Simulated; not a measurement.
# Ba3CoC2: from a guess to a relaxed structure

The task: take a trial cell of Ba3CoC2 to zero force and stress.

Method: DFT PBE, scalar-relativistic, plane waves, PAW.

## (1) The starting structure

The structure is tetragonal, space group I4/mmm (No. 139). The conventional cell has a = 5.625 Å, b = 5.625 Å, c = 5.305 Å, α = 90.00°, β = 90.00°, γ = 90.00°. Around Ba (site symmetry -4m2) lie 2 C at 1.33 Å. Ba (site symmetry 4/mmm) has 2 Co at 2.65 Å and 4 C at 2.81 Å in its first shell of neighbours. Co (site symmetry 4/mmm) has 2 Ba at 2.65 Å and 4 C at 2.81 Å in its first shell of neighbours. Around C (site symmetry mmm) lie 2 Ba at 1.33 Å.

Coordinates:

```xyz
6
Lattice="-2.8125 2.8125 2.6525 2.8125 -2.8125 2.6525 2.8125 2.8125 -2.6525" Properties=species:S:1:pos:R:3 pbc="T T T"
Ba    0.0000    2.8125    1.3263
Ba    2.8125    0.0000    1.3263
Ba    0.0000    0.0000    2.6525
Co    0.0000    0.0000    0.0000
C     0.0000    2.8125    0.0000
C     2.8125    0.0000    0.0000
```

Recipe of the guess: random cell by space group and Wyckoff sites (I4/mmm, No. 139). The dimensions are guesses.

## (2) The guess as it stands, on a coarse mesh

input.yaml reads:

```yaml
crystal:
  lattice:
    - [-2.81245631, 2.81245631, 2.65253967]
    - [2.81245631, -2.81245631, 2.65253967]
    - [2.81245631, 2.81245631, -2.65253967]
  atoms:
    - { symbol: Ba, position: [0.75, 0.25, 0.5] }
    - { symbol: Ba, position: [0.25, 0.75, 0.5] }
    - { symbol: Ba, position: [0.5, 0.5, 0.0] }
    - { symbol: Co, position: [0.0, 0.0, 0.0], spin: 3.0 }
    - { symbol: C, position: [0.5, 0.0, 0.5] }
    - { symbol: C, position: [0.0, 0.5, 0.5] }
basis:
  ecutwfc: 420
kpoints:
  mp_grid: { grid: [4, 4, 4] }
hamiltonian:
  xc: pbe
scf:
  occupations: { method: gaussian, width: 0.1 }
  lower_state_search: "off"
output:
  forces: true
  stress: true
  eigenvalues: true
  populations: true
magnetization:
  spin_polarized: true
```

Run with:

```console
> dft run input.yaml --threads 1 --pin off --max-ram 2560MiB --backend cpu --events-out ev --progress --plain --runs-dir out
```

The program printed (excerpt; [...] marks lines left out):

```text
Warning: RAYON_NUM_THREADS=1 ignored (pool sized by the plan → 1); use --threads N
[...]
Pseudopotentials: kind: paw
Pseudopotential: Ba, paw, valence charge 10, recommended cutoff 420 eV (normal), Ba.paw
Pseudopotential: Co, paw, valence charge 17, recommended cutoff 420 eV (normal), Co.paw
Pseudopotential: C, paw, valence charge 4, recommended cutoff 420 eV (normal), C.paw
Functional definition: PBE
[...]
Crystal: 6 atoms, lattice volume = 83.925 Å³
Basis set: ecut = 420 eV, 1617 PW (Γ), exchange–correlation on 64×64×64 points (8 copies of the dense FFT grid, shifted against one another)
Bands: 35, of which v1, the nominal top of the filled ones, is band 28 counted from 1 (27 counted from 0)
Symmetry: 16 space group operations
[...]
  atom   3  Ba     0.00000000     0.00000000    -0.00000000
  atom   4  Co    -0.00000000     0.00000000     0.00000000
  atom   5  C     -0.00000000     0.00000000     0.00000000
  atom   6  C      0.00000000    -0.00000000    -0.00000000
[...]
--- Stress (GPa, compression-positive) ---
       21.550800      -0.000000      -0.000000
       -0.000000      21.550800       0.000000
       -0.000000       0.000000     812.122375
  P = ⅓ Tr σ = 285.0747 GPa (2850.747 kbar)
--- Band table (eV; the first three rows and the last of 26) ---
[...]
--- Löwdin populations: 6 sites ---
  site symbol       q [e]    m [muB]
     0     Ba      6.8584     0.0367
     1     Ba      6.8584     0.0367
     2     Ba      8.2260     0.0229
     3     Co     17.3605     0.7456
     4      C      5.9816     0.0088
     5      C      5.9816     0.0088
  spilling = 0.067880 (of n_electrons = 55.000000)
```

Run time: 22 s. Hardware: 1 thread of Arm Neoverse N1, shared host; peak memory 0.4 GiB.

Site by site:

```
atom  moment in the atom's sphere (μB)  Löwdin electrons
 Ba1                              0.00              6.86
 Ba2                              0.00              6.86
 Ba3                              0.01              8.23
 Co4                              0.77             17.36
  C5                              0.01              5.98
  C6                              0.01              5.98
```

The Löwdin counts miss 3.73 of the 55 electrons, which the atomic orbitals do not span, so they are no charges.

From the probe: pressure 285.1 GPa, largest force 0.00 eV/Å, gap on this mesh none (metal). A cheap, loose relaxation comes first.

## (3) Coarse relaxation

input.yaml: that of step 2 with these lines changed.

```diff
@@ -28 +28,6 @@
   spin_polarized: true
+relax:
+  adjacent_minimum: "off"
+  f_tol: 0.04
+  max_steps: 70
+  cell: { stress_tol: 0.4 }
```

Run with:

```console
> dft run input.yaml --threads 1 --pin off --max-ram 2560MiB --backend cpu --events-out ev --progress --plain --runs-dir out
```

The program printed:

```text
Warning: RAYON_NUM_THREADS=1 ignored (pool sized by the plan → 1); use --threads N
Engine: dft, aarch64-unknown-linux-gnu
[... 5 set-up lines as earlier in the session ...]
  parameter kappa = 0.804
  parameter beta = 0.06672455060314922
  exchange = pbe_x(kappa = kappa, mu = beta*pi^2/3)
  correlation = pbe_c(beta = beta)
Crystal: 6 atoms, lattice volume = 83.925 Å³
Basis set: ecut = 420 eV, 1617 PW (Γ), exchange–correlation on 64×64×64 points (8 copies of the dense FFT grid, shifted against one another)
Bands: 35, of which v1, the nominal top of the filled ones, is band 28 counted from 1 (27 counted from 0)
[... 1 set-up line as earlier in the session ...]
Space group: I4/mmm (ITA 139), of the structure as read, at distance tolerance 4.4e-5 Å
Magnetic group: BNS 139.531 (UNI 1191), of the structure as read, at distance tolerance 4.4e-5 Å
k-points: 13 of 64
Non-local potential: Ba, projectors of the file, l = 0: 3, l = 1: 2, l = 2: 2, l = 3: 2
Non-local potential: Co, projectors of the file, l = 0: 3, l = 1: 2, l = 2: 3, l = 3: 1
Non-local potential: C, projectors of the file, l = 0: 2, l = 1: 2, l = 2: 1
PAW form: soft (Blöchl's): semilocal exchange-correlation on the pseudo side does not see the compensation charge
PAW one-centre angular grid: Ba, 194 points (default); XC on 64 Gauss nodes
PAW one-centre angular grid: Co, 590 points (default); XC on 64 Gauss nodes
PAW one-centre angular grid: C, 110 points (default); XC on 64 Gauss nodes
Initial density: superposition of atomic densities (chi_scale 0.1, normalization cell, long waves kept (reshape's long-wave potential 0.00 eV rms))
Starting moments: Σ|m| = 3 μB on 1 of 6 sites
Initial wavefunctions: pseudopotential atomic-orbital guess
Functional: x = pbe(κ = 0.804, μ = 0.2195149727645171), c = pbe(β = 0.06672455060314922)
SCF iter   1: F=—  HF=-23421.931782 eV  |F-HF|=—  |Δ(HF+E_count)|=         —  Δρ=2.53e-1 (↑2.19e-1 ↓2.53e-1)  dr2=2.04e2  dr2_m=4.60e-1  M=4.166 μB ∫|m|=4.167 μB  β_m=0.30  ethr=3.10e-3  ⟨swp⟩=13.4  Hψ=6286  notcnv=0
preconditioner: auto → Kerker (q_TF=auto, 2.543 Å⁻¹)  [metal: Δε(μ)=0.020 eV  Ē_g=10.953 eV  σ=0.100 eV  W_gap=0.11  n_scr=18 (ndim 8)  ℏωp=24.7 eV  f_vac=0.000  D(μ)=5.20/eV (n_scr^D=54)]
spin=Collinear: Kerker preconditioning applied to the charge; magnetization (m = ρ↑ − ρ↓) channel mixes plain (no charge-response kernel on spin).
SCF iter   2: F=—  HF=-23409.496076 eV  |F-HF|=—  |Δ(HF+E_count)|=    1.24e1  Δρ=3.44e-1 (↑1.10e-1 ↓3.44e-1)  dr2=1.06e2  dr2_m=1.54e1  M=0.292 μB ∫|m|=0.306 μB  β_m=0.30  ethr=3.10e-3  ⟨swp⟩=5.1  Hψ=3087  notcnv=0  defer=38
SCF iter   3: F=—  HF=-23396.643341 eV  |F-HF|=—  |Δ(HF+E_count)|=    1.29e1  Δρ=9.06e-2 (↑9.06e-2 ↓7.97e-2)  dr2=2.78e1  dr2_m=6.64e-2  M=2.794 μB ∫|m|=3.095 μB  β_m=0.30  ethr=3.10e-3  ⟨swp⟩=3.8  Hψ=2638  notcnv=0  defer=53
SCF iter   4: F=—  HF=-23391.646766 eV  |F-HF|=—  |Δ(HF+E_count)|=    5.00e0  Δρ=1.43e-1 (↑4.62e-2 ↓1.43e-1)  dr2=9.67e0  dr2_m=6.39e0  M=1.164 μB ∫|m|=1.357 μB  β_m=0.30  ethr=3.10e-3  ⟨swp⟩=4.6  Hψ=2603  notcnv=0  defer=37
SCF iter   5: F=—  HF=-23391.617628 eV  |F-HF|=—  |Δ(HF+E_count)|=   2.91e-2  Δρ=6.35e-2 (↑6.35e-2 ↓1.81e-2)  dr2=4.84e0  dr2_m=5.26e-1  M=2.549 μB ∫|m|=2.770 μB  β_m=0.30  ethr=3.10e-3  ⟨swp⟩=3.2  Hψ=1812  notcnv=0  defer=43
SCF iter   6: F=—  HF=-23391.234933 eV  |F-HF|=—  |Δ(HF+E_count)|=   3.83e-1  Δρ=6.00e-2 (↑5.28e-2 ↓6.00e-2)  dr2=8.68e-2  dr2_m=2.43e0  M=1.912 μB ∫|m|=2.128 μB  β_m=0.30  ethr=3.10e-3  ⟨swp⟩=2.5  Hψ=1651  notcnv=0  defer=40
Mixer restart at iter 6: flushing history
spin-set hold released at iteration 6 (the charge has settled, or the pull on large starting moments outlasts its swing): the magnetisation degrees of freedom join the quasi-Newton model from the next iteration; the mixer history was flushed
SCF iter   7: F=—  HF=-23391.401005 eV  |F-HF|=—  |Δ(HF+E_count)|=   1.66e-1  Δρ=4.73e-2 (↑4.35e-2 ↓4.73e-2)  dr2=5.60e-2  dr2_m=1.58e0  M=1.794 μB ∫|m|=2.014 μB  β_m=0.54  ethr=1.58e-4  ⟨swp⟩=2.1  Hψ=1581  notcnv=0  defer=40
SCF iter   8: F=—  HF=-23391.721792 eV  |F-HF|=—  |Δ(HF+E_count)|=   3.21e-1  Δρ=3.37e-2 (↑1.11e-2 ↓3.37e-2)  dr2=4.82e-1  dr2_m=3.78e-1  M=1.096 μB ∫|m|=1.315 μB  β_m=0.55  ethr=1.02e-4  ⟨swp⟩=2.7  Hψ=1861  notcnv=0  defer=41
SCF iter   9: F=—  HF=-23391.742672 eV  |F-HF|=—  |Δ(HF+E_count)|=   2.09e-2  Δρ=1.55e-2 (↑1.55e-2 ↓5.05e-3)  dr2=1.70e-1  dr2_m=3.34e-2  M=1.101 μB ∫|m|=1.280 μB  β_m=0.75  ethr=1.02e-4  ⟨swp⟩=2.3  Hψ=1848  notcnv=0  defer=41
SCF iter  10: F=—  HF=-23391.756091 eV  |F-HF|=—  |Δ(HF+E_count)|=   1.34e-2  Δρ=7.91e-3 (↑6.84e-3 ↓7.91e-3)  dr2=1.47e-1  dr2_m=1.72e-3  M=0.921 μB ∫|m|=1.033 μB  β_m=0.88  ethr=1.02e-4  ⟨swp⟩=2.0  Hψ=1815  notcnv=0  defer=41
SCF iter  11: F=—  HF=-23391.755802 eV  |F-HF|=—  |Δ(HF+E_count)|=   2.90e-4  Δρ=7.14e-3 (↑4.30e-3 ↓7.14e-3)  dr2=9.18e-2  dr2_m=2.18e-3  M=0.891 μB ∫|m|=0.972 μB  β_m=0.88  ethr=1.02e-4  ⟨swp⟩=1.2  Hψ=901  notcnv=0  defer=41
SCF iter  12: F=—  HF=-23391.751746 eV  |F-HF|=—  |Δ(HF+E_count)|=   4.06e-3  Δρ=1.01e-3 (↑3.82e-4 ↓1.01e-3)  dr2=2.67e-4  dr2_m=3.10e-4  M=0.864 μB ∫|m|=0.928 μB  β_m=0.94  ethr=1.02e-4  ⟨swp⟩=1.7  Hψ=1145  notcnv=0  defer=41
SCF iter  13: F=—  HF=-23391.751987 eV  |F-HF|=—  |Δ(HF+E_count)|=   2.41e-4  Δρ=1.11e-3 (↑1.75e-4 ↓1.11e-3)  dr2=1.13e-3  dr2_m=1.89e-4  M=0.875 μB ∫|m|=0.939 μB  β_m=0.94  ethr=4.85e-7  ⟨swp⟩=2.6  Hψ=1898  notcnv=0  defer=41
SCF iter  14: F=—  HF=-23391.751965 eV  |F-HF|=—  |Δ(HF+E_count)|=   2.16e-5  Δρ=3.07e-4 (↑3.07e-4 ↓7.92e-5)  dr2=8.60e-5  dr2_m=1.40e-5  M=0.874 μB ∫|m|=0.935 μB  β_m=0.97  ethr=4.85e-7  ⟨swp⟩=2.0  Hψ=1144  notcnv=0  defer=41
SCF iter  15: F=—  HF=-23391.751968 eV  |F-HF|=—  |Δ(HF+E_count)|=   2.08e-6  Δρ=1.01e-4 (↑1.01e-4 ↓6.12e-5)  dr2=2.02e-5  dr2_m=4.27e-7  M=0.871 μB ∫|m|=0.931 μB  β_m=0.98  ethr=1.56e-7  ⟨swp⟩=1.7  Hψ=985  notcnv=0  defer=41
SCF iter  16: F=—  HF=-23391.751968 eV  |F-HF|=—  |Δ(HF+E_count)|=   3.01e-7  Δρ=3.71e-5 (↑3.71e-5 ↓3.20e-5)  dr2=3.48e-6  dr2_m=1.62e-8  M=0.870 μB ∫|m|=0.929 μB  β_m=0.99  ethr=3.68e-8  ⟨swp⟩=1.9  Hψ=1244  notcnv=0  defer=41
SCF iter  17: F=-23391.751968 eV  HF=-23391.751968 eV  |F-HF|=5.46e-8  |Δ(HF+E_count)|=   8.82e-8  Δρ=5.42e-6 (↑5.42e-6 ↓4.16e-6)  dr2=5.51e-8  dr2_m=9.16e-10  M=0.870 μB ∫|m|=0.929 μB  ethr=1.82e-10  ⟨swp⟩=15.7  Hψ=6964  notcnv=0
SCF 1 converged in 17 iterations: F = -23391.751968 eV  dr2 = 5.51e-8
relax step   1: F+E_penalty+E_count = -23391.75196768 eV  Δ(F+E_penalty+E_count) = +0.000e0 eV  max|allowed force component| = 1.966e-17 eV/Å  Δτ_max = 0.0000 Å  P = +285.075 GPa  Ω = 83.925 Å³  (17 SCF iters, dr2 threshold 1.00e-7 eV, accepted)
[... from here on, the SCF cycles and remarks between the steps are left out, and one step in 2 is shown ...]
relax step   2: F+E_penalty+E_count = -23409.83888612 eV  Δ(F+E_penalty+E_count) = -1.809e1 eV  max|allowed force component| = 6.939e-18 eV/Å  Δτ_max = 0.0000 Å  P = +220.331 GPa  Ω = 88.242 Å³  energy of the carried Pulay correction = -4.457e-3 eV  (18 SCF iters, dr2 threshold 6.00e-7 eV, accepted)
relax step   4: F+E_penalty+E_count = -23434.67390616 eV  Δ(F+E_penalty+E_count) = -1.086e1 eV  max|allowed force component| = 2.660e-17 eV/Å  Δτ_max = 0.0000 Å  P = +130.561 GPa  Ω = 97.040 Å³  energy of the carried Pulay correction = -1.251e-2 eV  (16 SCF iters, dr2 threshold 6.00e-7 eV, accepted)
relax step   6: F+E_penalty+E_count = -23449.05953423 eV  Δ(F+E_penalty+E_count) = -6.114e0 eV  max|allowed force component| = 6.939e-18 eV/Å  Δτ_max = 0.0000 Å  P = +71.136 GPa  Ω = 106.164 Å³  energy of the carried Pulay correction = -1.958e-2 eV  (12 SCF iters, dr2 threshold 6.00e-7 eV, accepted)
relax step   8: F+E_penalty+E_count = -23456.48529606 eV  Δ(F+E_penalty+E_count) = -2.807e0 eV  max|allowed force component| = 1.446e-18 eV/Å  Δτ_max = 0.0000 Å  P = +25.519 GPa  Ω = 125.294 Å³  energy of the carried Pulay correction = -3.641e-2 eV  (13 SCF iters, dr2 threshold 6.00e-7 eV, accepted)
relax step  10: F+E_penalty+E_count = -23459.49976525 eV  Δ(F+E_penalty+E_count) = -1.238e0 eV  max|allowed force component| = 4.337e-19 eV/Å  Δτ_max = 0.0000 Å  P = +9.769 GPa  Ω = 126.064 Å³  energy of the carried Pulay correction = -3.151e-2 eV  (10 SCF iters, dr2 threshold 6.00e-7 eV, accepted)
relax step  12: F+E_penalty+E_count = -23459.94210829 eV  Δ(F+E_penalty+E_count) = -3.038e-3 eV  max|allowed force component| = 7.228e-19 eV/Å  Δτ_max = 0.0000 Å  P = +0.271 GPa  Ω = 125.417 Å³  energy of the carried Pulay correction = -2.775e-2 eV  (11 SCF iters, dr2 threshold 6.00e-7 eV, accepted)
relax step  14: F+E_penalty+E_count = -23463.84190701 eV  Δ(F+E_penalty+E_count) = -3.900e0 eV  max|allowed force component| = 1.229e-18 eV/Å  Δτ_max = 0.0000 Å  P = +21.338 GPa  Ω = 125.768 Å³  stress off target by 5.35e1 GPa  SCF on the basis re-selected at this cell (its energy is not comparable with the rows above)  (18 SCF iters)
relax step  16: F+E_penalty+E_count = -23466.12889000 eV  Δ(F+E_penalty+E_count) = -1.007e0 eV  max|allowed force component| = 6.939e-18 eV/Å  Δτ_max = 0.0000 Å  P = +12.654 GPa  Ω = 137.347 Å³  energy of the carried Pulay correction = -9.681e-3 eV  (11 SCF iters, dr2 threshold 6.00e-7 eV, accepted)
relax step  18: F+E_penalty+E_count = -23467.47060620 eV  Δ(F+E_penalty+E_count) = -5.554e-1 eV  max|allowed force component| = 1.735e-18 eV/Å  Δτ_max = 0.0000 Å  P = +5.931 GPa  Ω = 146.956 Å³  energy of the carried Pulay correction = -2.148e-2 eV  (13 SCF iters, dr2 threshold 6.00e-7 eV, accepted)
relax step  20: F+E_penalty+E_count = -23467.99733072 eV  Δ(F+E_penalty+E_count) = -1.778e-1 eV  max|allowed force component| = 1.735e-18 eV/Å  Δτ_max = 0.0000 Å  P = +1.315 GPa  Ω = 154.320 Å³  energy of the carried Pulay correction = -2.932e-2 eV  (12 SCF iters, dr2 threshold 6.00e-7 eV, accepted)
relax step  22: F+E_penalty+E_count = -23468.26138091 eV  Δ(F+E_penalty+E_count) = -1.270e-1 eV  max|allowed force component| = 4.626e-18 eV/Å  Δτ_max = 0.0000 Å  P = -0.321 GPa  Ω = 150.952 Å³  energy of the carried Pulay correction = -2.386e-2 eV  (14 SCF iters, dr2 threshold 6.00e-7 eV, accepted)
relax step  24: F+E_penalty+E_count = -23468.29421852 eV  Δ(F+E_penalty+E_count) = -3.284e-2 eV  max|allowed force component| = 2.313e-18 eV/Å  Δτ_max = 0.0000 Å  P = -0.083 GPa  Ω = 146.989 Å³  energy of the carried Pulay correction = -1.854e-2 eV  (17 SCF iters, accepted)
relax step  26: F+E_penalty+E_count = -23468.74704823 eV  Δ(F+E_penalty+E_count) = -6.915e-2 eV  max|allowed force component| = 4.915e-18 eV/Å  Δτ_max = 0.0000 Å  P = +1.730 GPa  Ω = 149.220 Å³  energy of the carried Pulay correction = -1.150e-3 eV  (10 SCF iters, dr2 threshold 6.00e-7 eV, accepted)
relax step  28: F+E_penalty+E_count = -23468.88184686 eV  Δ(F+E_penalty+E_count) = -6.531e-2 eV  max|allowed force component| = 9.541e-18 eV/Å  Δτ_max = 0.0000 Å  P = +0.473 GPa  Ω = 151.643 Å³  energy of the carried Pulay correction = -2.486e-3 eV  (15 SCF iters, dr2 threshold 6.00e-7 eV, accepted)
relax step  30: F+E_penalty+E_count = -23468.98201168 eV  Δ(F+E_penalty+E_count) = -2.697e-2 eV  max|allowed force component| = 1.648e-17 eV/Å  Δτ_max = 0.0000 Å  P = +0.249 GPa  Ω = 148.669 Å³  energy of the carried Pulay correction = -5.478e-4 eV  (14 SCF iters, dr2 threshold 6.00e-7 eV, accepted)
relax step  32: F+E_penalty+E_count = -23468.99597956 eV  Δ(F+E_penalty+E_count) = -5.084e-3 eV  max|allowed force component| = 5.493e-18 eV/Å  Δτ_max = 0.0000 Å  P = -0.110 GPa  Ω = 145.689 Å³  energy of the carried Pulay correction = +1.083e-3 eV  (16 SCF iters, accepted)
relax step  34: F+E_penalty+E_count = -23469.02548578 eV  Δ(F+E_penalty+E_count) = -2.659e-2 eV  max|allowed force component| = 4.048e-18 eV/Å  Δτ_max = 0.0000 Å  P = +0.309 GPa  Ω = 146.584 Å³  stress off target by 9.40e-1 GPa  SCF on the basis re-selected at this cell (its energy is not comparable with the rows above)  (11 SCF iters)
relax step  36: F+E_penalty+E_count = -23469.03201541 eV  Δ(F+E_penalty+E_count) = -2.853e-5 eV  max|allowed force component| = 3.469e-18 eV/Å  Δτ_max = 0.0000 Å  P = +0.139 GPa  Ω = 146.182 Å³  stress off target by 2.99e-1 GPa  SCF on the basis re-selected at this cell (its energy is not comparable with the rows above)  (9 SCF iters)
[... 1 line left out ...]
SCF converged after 9 iterations
Magnetization: 1.8399 μB (28.4200 up, 26.5800 down)
Absolute magnetization: 2.7349 μB (∫|ρ↑−ρ↓|, with the PAW one-centre terms)
Spin contamination: 0.3826 ħ² per cell (⟨S²⟩ above its minimum at these occupations)
Per-site moments (μB) at R_I (Å): [(0.016649834551947726, 1.1996940545944648), (0.01664983455194789, 1.1996940545944648), (-0.02199119786096, 1.0339568451922163), (1.776463477934015, 1.0339568451922163), (0.030576394140964733, 1.0339568451922163), (0.03057639414096478, 1.0339568451922163)]
Free energy (F): -23469.032015 eV
Harris-Foulkes:  -23469.032015 eV  (|F-HF|=2.98e-10)
Internal energy: -23469.004401 eV  (E = F + TS)
E sigma→0 (E₀):  -23469.018208 eV
Entropy (-TS):   -0.027615 eV (-4.602 meV/atom)
Fermi energy:    10.061914 eV
--- Per-component energies (eV) ---
  E_band       = -449.476672
  E_kinetic    = 1120.850818
  E_local      = -5480.116325  (includes V_loc(G=0)·N_el)
  E_nonlocal   = 689.443076
  E_hartree    = 2277.902546
  E_xc         = -754.409164
  E_vxc        = -724.965635  (∫ρ·V_xc dr)
  E_paw        = -17392.182448  (= ΣΔE_a)
  E_vpaw       = -610.494244  (= ΣTr[D̂ρ^β])
  E_aug_tail   = 0.000100  (compensation charges beyond the density's cutoff)
  E_ewald      = -3930.493003
  E_smearing   = -0.027615  (= −TS)
  E_closure    = -0.000000  (closes the sum)
  Σ components = -23469.032015   (vs F -23469.032015, Δ=0.00e0)
--- Forces (eV/Å), atoms counted from 1 ---
  atom   1  Ba    -0.00000000     0.00000000     0.00000000
  atom   2  Ba     0.00000000     0.00000000     0.00000000
  atom   3  Ba     0.00000000     0.00000000     0.00000000
  atom   4  Co    -0.00000000     0.00000000     0.00000000
  atom   5  C      0.00000000     0.00000000     0.00000000
  atom   6  C      0.00000000     0.00000000     0.00000000
  max |Σ_I F_I| component: 6.94e-18 eV/Å
--- Stress (GPa, compression-positive) ---
        0.058578       0.000000       0.000000
        0.000000       0.058578       0.000000
       -0.000000      -0.000000       0.299195
  P = ⅓ Tr σ = 0.1388 GPa (1.388 kbar)
--- Band table (eV; the first three rows and the last of 26) ---
[... 4 lines left out ...]
--- Relaxed structure (32 steps of the walk, 31 accepted, 4 SCFs on fresh bases) ---
  F+E_penalty+E_count = -23469.03201541 eV   max|allowed force component| = 3.469e-18 eV/Å   (the final SCF, on the basis selected at the relaxed cell)
  cell:  # Å, volume = 146.1819 Å³
    - [-2.5065620489508276, 2.5065620489508276, 5.816698446518619]
    - [2.5065620489508276, -2.5065620489508276, 5.816698446518619]
    - [2.5065620489508276, 2.5065620489508276, -5.816698446518619]
  atoms:
    - { symbol: Ba, position: [0.75, 0.25, 0.5] }
    - { symbol: Ba, position: [0.25, 0.75, 0.5] }
    - { symbol: Ba, position: [0.5, 0.5, -2.1130163881024854e-33] }
    - { symbol: Co, position: [-2.387598369945302e-34, -2.05093895938843e-34, -1.6686841248983382e-34] }
    - { symbol: C, position: [0.5, -4.40908700571459e-36, 0.5] }
    - { symbol: C, position: [-7.50083949318982e-34, 0.5, 0.5] }
--- Löwdin populations: 6 sites ---
  site symbol       q [e]    m [muB]
     0     Ba      8.5171     0.0190
     1     Ba      8.5171     0.0190
     2     Ba      8.2283     0.0124
     3     Co     16.5444     1.7426
     4      C      5.4465     0.0563
     5      C      5.4465     0.0563
  spilling = 0.041822 (of n_electrons = 55.000000)
```

It took 14 min on 1 thread of Arm Neoverse N1, shared host; peak memory 0.54 GiB.

Relaxation path:

```csv
step,E - E(step 1) (eV/cell),largest force component (eV/Å),pressure (GPa),volume (Å³)
1,0.0000,0.0000,285.07,83.93
2,-18.0869,0.0000,220.33,88.24
3,-32.0594,0.0000,170.12,92.61
4,-42.9219,0.0000,130.56,97.04
5,-51.1940,0.0000,97.93,101.54
6,-57.3076,0.0000,71.14,106.16
7,-61.9259,0.0000,41.04,120.61
8,-64.7333,0.0000,25.52,125.29
9,-66.5095,0.0000,15.86,126.30
10,-67.7478,0.0000,9.77,126.06
11,-68.1871,0.0000,0.32,126.24
12,-68.1901,0.0000,0.27,125.42
13,-68.1900,0.0000,-0.11,125.77
14,-72.0899,0.0000,21.34,125.77
15,-73.3697,0.0000,16.32,131.55
16,-74.3769,0.0000,12.65,137.35
17,-75.1632,0.0000,9.18,142.42
18,-75.7186,0.0000,5.93,146.96
19,-76.0676,0.0000,3.35,150.31
20,-76.2454,0.0000,1.32,154.32
21,-76.3824,0.0000,0.65,153.99
22,-76.5094,0.0000,-0.32,150.95
23,-76.4998,0.0000,0.37,141.73
24,-76.5423,0.0000,-0.08,146.99
25,-76.9259,0.0000,2.56,146.99
26,-76.9951,0.0000,1.73,149.22
27,-77.0646,0.0000,0.90,151.10
28,-77.1299,0.0000,0.47,151.64
29,-77.2031,0.0000,0.52,149.48
30,-77.2300,0.0000,0.25,148.67
31,-77.2389,0.0000,-0.13,148.88
32,-77.2440,0.0000,-0.11,145.69
33,-77.2469,0.0000,0.05,146.58
34,-77.2735,0.0000,0.31,146.58
35,-77.2800,0.0000,0.14,146.18
36,-77.2800,0.0000,0.14,146.18
```

Step 1 is the start. Steps 14, 25, 34, 36 each repeat the geometry before them on a plane-wave basis chosen anew, so the energy can jump there without any move. Step 23 was tried and not accepted.

Lengths and angles in the start's conventional setting:

|  | before | after | change |
| --- | --- | --- | --- |
| a (Å) | 5.625 | 5.013 | -10.9 % |
| b (Å) | 5.625 | 5.013 | -10.9 % |
| c (Å) | 5.305 | 11.633 | +119.3 % |
| volume (Å³/atom) | 13.99 | 24.36 | +74.2 % |
| shortest distance (Å) | 1.326 | 2.507 | +89.0 % |
| space group (0.01 Å) | I4/mmm | I4/mmm | same |

Forces and stress were held to the start's 16 operations: a distortion of lower symmetry was not tested.

Per atom:

```
atom  moment in the atom's sphere (μB)  Löwdin electrons
 Ba1                              0.02              8.52
 Ba2                              0.02              8.52
 Ba3                             -0.02              8.23
 Co4                              1.78             16.54
  C5                              0.03              5.45
  C6                              0.03              5.45
```

The Löwdin counts miss 2.30 of the 55 electrons, which the atomic orbitals do not span, so they are no charges.

[end of part 1 of 2]
